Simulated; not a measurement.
**CH2NO (SMILES N[C]=O) at U-wB97M-V/STO-3G**

Aim: the electronic atomisation energy of CH2NO at U-wB97M-V/STO-3G, from 5 runs. 

Program for the calculation: unnamed code.

79 further runs of the same task are left out: 11 that didn't finish, 68 set aside as unsound or not needed.

## 1. The structure to begin with

CH2NO: 5 atoms, total charge 0, spin state doublet. As SMILES, `N[C]=O`. Geometry: relaxed at GFN2-xTB.

Bond lengths: N1–C2 1.320 Å, C2–O3 1.201 Å, N1–H4 1.005 Å, N1–H5 1.021 Å. Angles: N1–C2–O3 132.7°, C2–N1–H4 120.2°, C2–N1–H5 123.0°, H4–N1–H5 116.8°.

## 2. The energy at U-wB97M-V/STO-3G

File input.yaml:

```yaml
crystal:
  periodic: [false, false, false]
  atoms:
    - {symbol: N, position_ang: [-0.334810, 0.291140, -0.249700]}
    - {symbol: C, position_ang: [0.796340, -0.319490, 0.051660]}
    - {symbol: O, position_ang: [1.111980, -1.050220, 0.950730]}
    - {symbol: H, position_ang: [-0.392270, 0.873950, -1.066950]}
    - {symbol: H, position_ang: [-1.181230, 0.204620, 0.314260]}
basis:
  gaussian:
    orbitals: STO-3G
total_charge: 0
magnetization:
  spin_polarized: true
  initial_magnetization: 1
hamiltonian:
  xc: {name: wB97M-V}
accuracy: high
```

Launch:

```bash
$ dft run input.yaml --threads 1 --pin off --max-ram 2610MiB --events-out events.jsonl --progress --plain --runs-dir runs
```

Output:

```text
Warning: RAYON_NUM_THREADS=1 ignored (pool sized by the plan → 1); use --threads N
Functional definition: wB97M-V
  name "wB97M-V"
  parameter omega = 0.3/bohr
  parameter cx = 0.15
  parameter cx01 = 1.007
  parameter cx10 = 0.259
  parameter css00 = 0.443
  parameter css04 = -1.437
  parameter css10 = -4.535
  parameter css20 = -3.390
  parameter css43 = 4.278
  parameter cos00 = 1.000
  parameter cos10 = 1.358
  parameter cos20 = 2.924
  parameter cos21 = -8.812
  parameter cos60 = -1.390
  parameter cos61 = 9.142
  parameter b = 6.0
  parameter c = 0.01
  gx(w, u) = 1 - cx + cx01*u + cx10*w
  gss(w, u) = css00 + css04*u^4 + css10*w + css20*w^2 + css43*w^4*u^3
  gos(w, u) = cos00 + cos10*w + (cos20 + cos21*u)*w^2 + (cos60 + cos61*u)*w^6
  exchange = spin_sum(e_x_unif_sr(omega)*gx(b97_w, b97_u_x)) + cx*exact_x_sr(omega) + exact_x_lr(omega)
  correlation = spin_sum(e_c_pw_mod_same_spin*gss(b97_w, b97_u_same))
      + integral(e_c_pw_mod_opposite_spin*gos(b97_w_opposite, b97_u_opposite)) + vv10(b, c)
297 factors; integrals over basis functions are off by at most 2.9e-8 eV
138 factors; integrals over basis functions are off by at most 6.4e-10 eV
mean field evaluation 1: about -4540.8077 eV, gradient 1.7e1 eV
mean field evaluation 2: about -4539.6603 eV, gradient 2.6e1 eV
mean field evaluation 4: about -4542.7992 eV, gradient 6.3e-1 eV
mean field evaluation 8: about -4542.7715 eV, gradient 1.3e-2 eV
mean field evaluation 16: about -4542.7715 eV, gradient 3.3e-5 eV
mean field -4542.77146144 eV, -166.9437720067 hartree, gradient 6.7e-8 eV, S^2 0.751126; 0 other end points of the search recorded, 0 dependent functions left out
reference -4542.77146325 eV, -166.9437720732 hartree; 12, 11 occupied and 5, 6 virtual orbitals, 297 factors
Total energy: -4542.77146325 eV, -166.9437720732 hartree
```

Wall time 17 s (1 thread of Arm Neoverse V2, shared host); peak memory 0.44 GiB.

## 3. The C atom, same level

File in.yaml:

```yaml
crystal:
  periodic: [false, false, false]
  atoms:
    - {symbol: C, position_ang: [0.000000, 0.000000, 0.000000]}
basis:
  gaussian:
    orbitals: STO-3G
magnetization:
  spin_polarized: true
  initial_magnetization: 2
hamiltonian:
  xc: {name: wB97M-V}
accuracy: high
```

Run the same way, it converges to -37.34862 Eh (log not shown).

## 4. The H atom, same level

File molecule.yaml:

```yaml
basis:
  gaussian: {orbitals: STO-3G}
crystal:
  periodic: [false, false, false]
  atoms:
    - {symbol: H, position_ang: [0.000000, 0.000000, 0.000000]}
hamiltonian: {xc: {name: wB97M-V}}
magnetization: {spin_polarized: true, initial_magnetization: 1}
accuracy: high
```

Run the same way, it converges to -0.45654 Eh (log not shown).

## 5. The N atom, same level

File molecule.yaml:

```yaml
crystal:
  periodic: [false, false, false]
  atoms:
    - {symbol: N, position_ang: [0.000000, 0.000000, 0.000000]}
basis:
  gaussian: {orbitals: STO-3G}
magnetization: {spin_polarized: true, initial_magnetization: 3}
hamiltonian: {xc: {name: wB97M-V}}
accuracy: high
```

Run the same way, it converges to -53.89131 Eh (log not shown).

## 6. The O atom

File input.yaml:

```yaml
crystal:
  periodic: [false, false, false]
  atoms:
    - {symbol: O, position_ang: [0.000000, 0.000000, 0.000000]}
basis:
  gaussian:
    orbitals: STO-3G
magnetization:
  spin_polarized: true
  initial_magnetization: 2
hamiltonian:
  xc: {name: wB97M-V}
accuracy: high
```

Launch:

```bash
$ dft run input.yaml --threads 1 --pin off --max-ram 2610MiB --events-out events.jsonl --progress --plain --runs-dir runs
```

Output:

```text
Warning: RAYON_NUM_THREADS=1 ignored (pool sized by the plan → 1); use --threads N
[... 19 set-up lines as earlier in the session ...]
  gx(w, u) = 1 - cx + cx01*u + cx10*w
  gss(w, u) = css00 + css04*u^4 + css10*w + css20*w^2 + css43*w^4*u^3
  gos(w, u) = cos00 + cos10*w + (cos20 + cos21*u)*w^2 + (cos60 + cos61*u)*w^6
[... 2 set-up lines as earlier in the session ...]
      + integral(e_c_pw_mod_opposite_spin*gos(b97_w_opposite, b97_u_opposite)) + vv10(b, c)
15 factors; integrals over basis functions are off by at most 1.1e-9 eV
15 factors; integrals over basis functions are off by at most 3.1e-10 eV
mean field evaluation 1: about -2014.7696 eV, gradient 6.5e-10 eV
mean field evaluation 2: about -2014.7709 eV, gradient 3.8e-10 eV
mean field -2014.77087902 eV, -74.0414641433 hartree, gradient 0.0e0 eV, S^2 2.000000; 0 other end points of the search recorded, 0 dependent functions left out
reference -2014.77087952 eV, -74.0414641616 hartree; 5, 3 occupied and 0, 2 virtual orbitals, 15 factors
Total energy: -2014.77087952 eV, -74.0414641616 hartree
```

It took 0.96 s on 1 thread of Arm Neoverse V2, shared host; peak memory 0.15 GiB.

## 7. Outcome

At U-wB97M-V/STO-3G:

```
                     quantity          value
       molecule: total energy  -166.94377 Eh
               molecule: ⟨S²⟩          0.751
         C atom: total energy   -37.34862 Eh
                 C atom: ⟨S²⟩          2.000
         H atom: total energy    -0.45654 Eh
                 H atom: ⟨S²⟩          0.750
         N atom: total energy   -53.89131 Eh
                 N atom: ⟨S²⟩          3.750
         O atom: total energy   -74.04146 Eh
                 O atom: ⟨S²⟩          2.000
electronic atomisation energy      20.389 eV
```

Taking the molecule apart into free atoms costs 20.39 eV (470 kcal/mol), before zero-point energy and without spin-orbit coupling. In a minimal basis such a difference can be off by several eV, whatever the method.
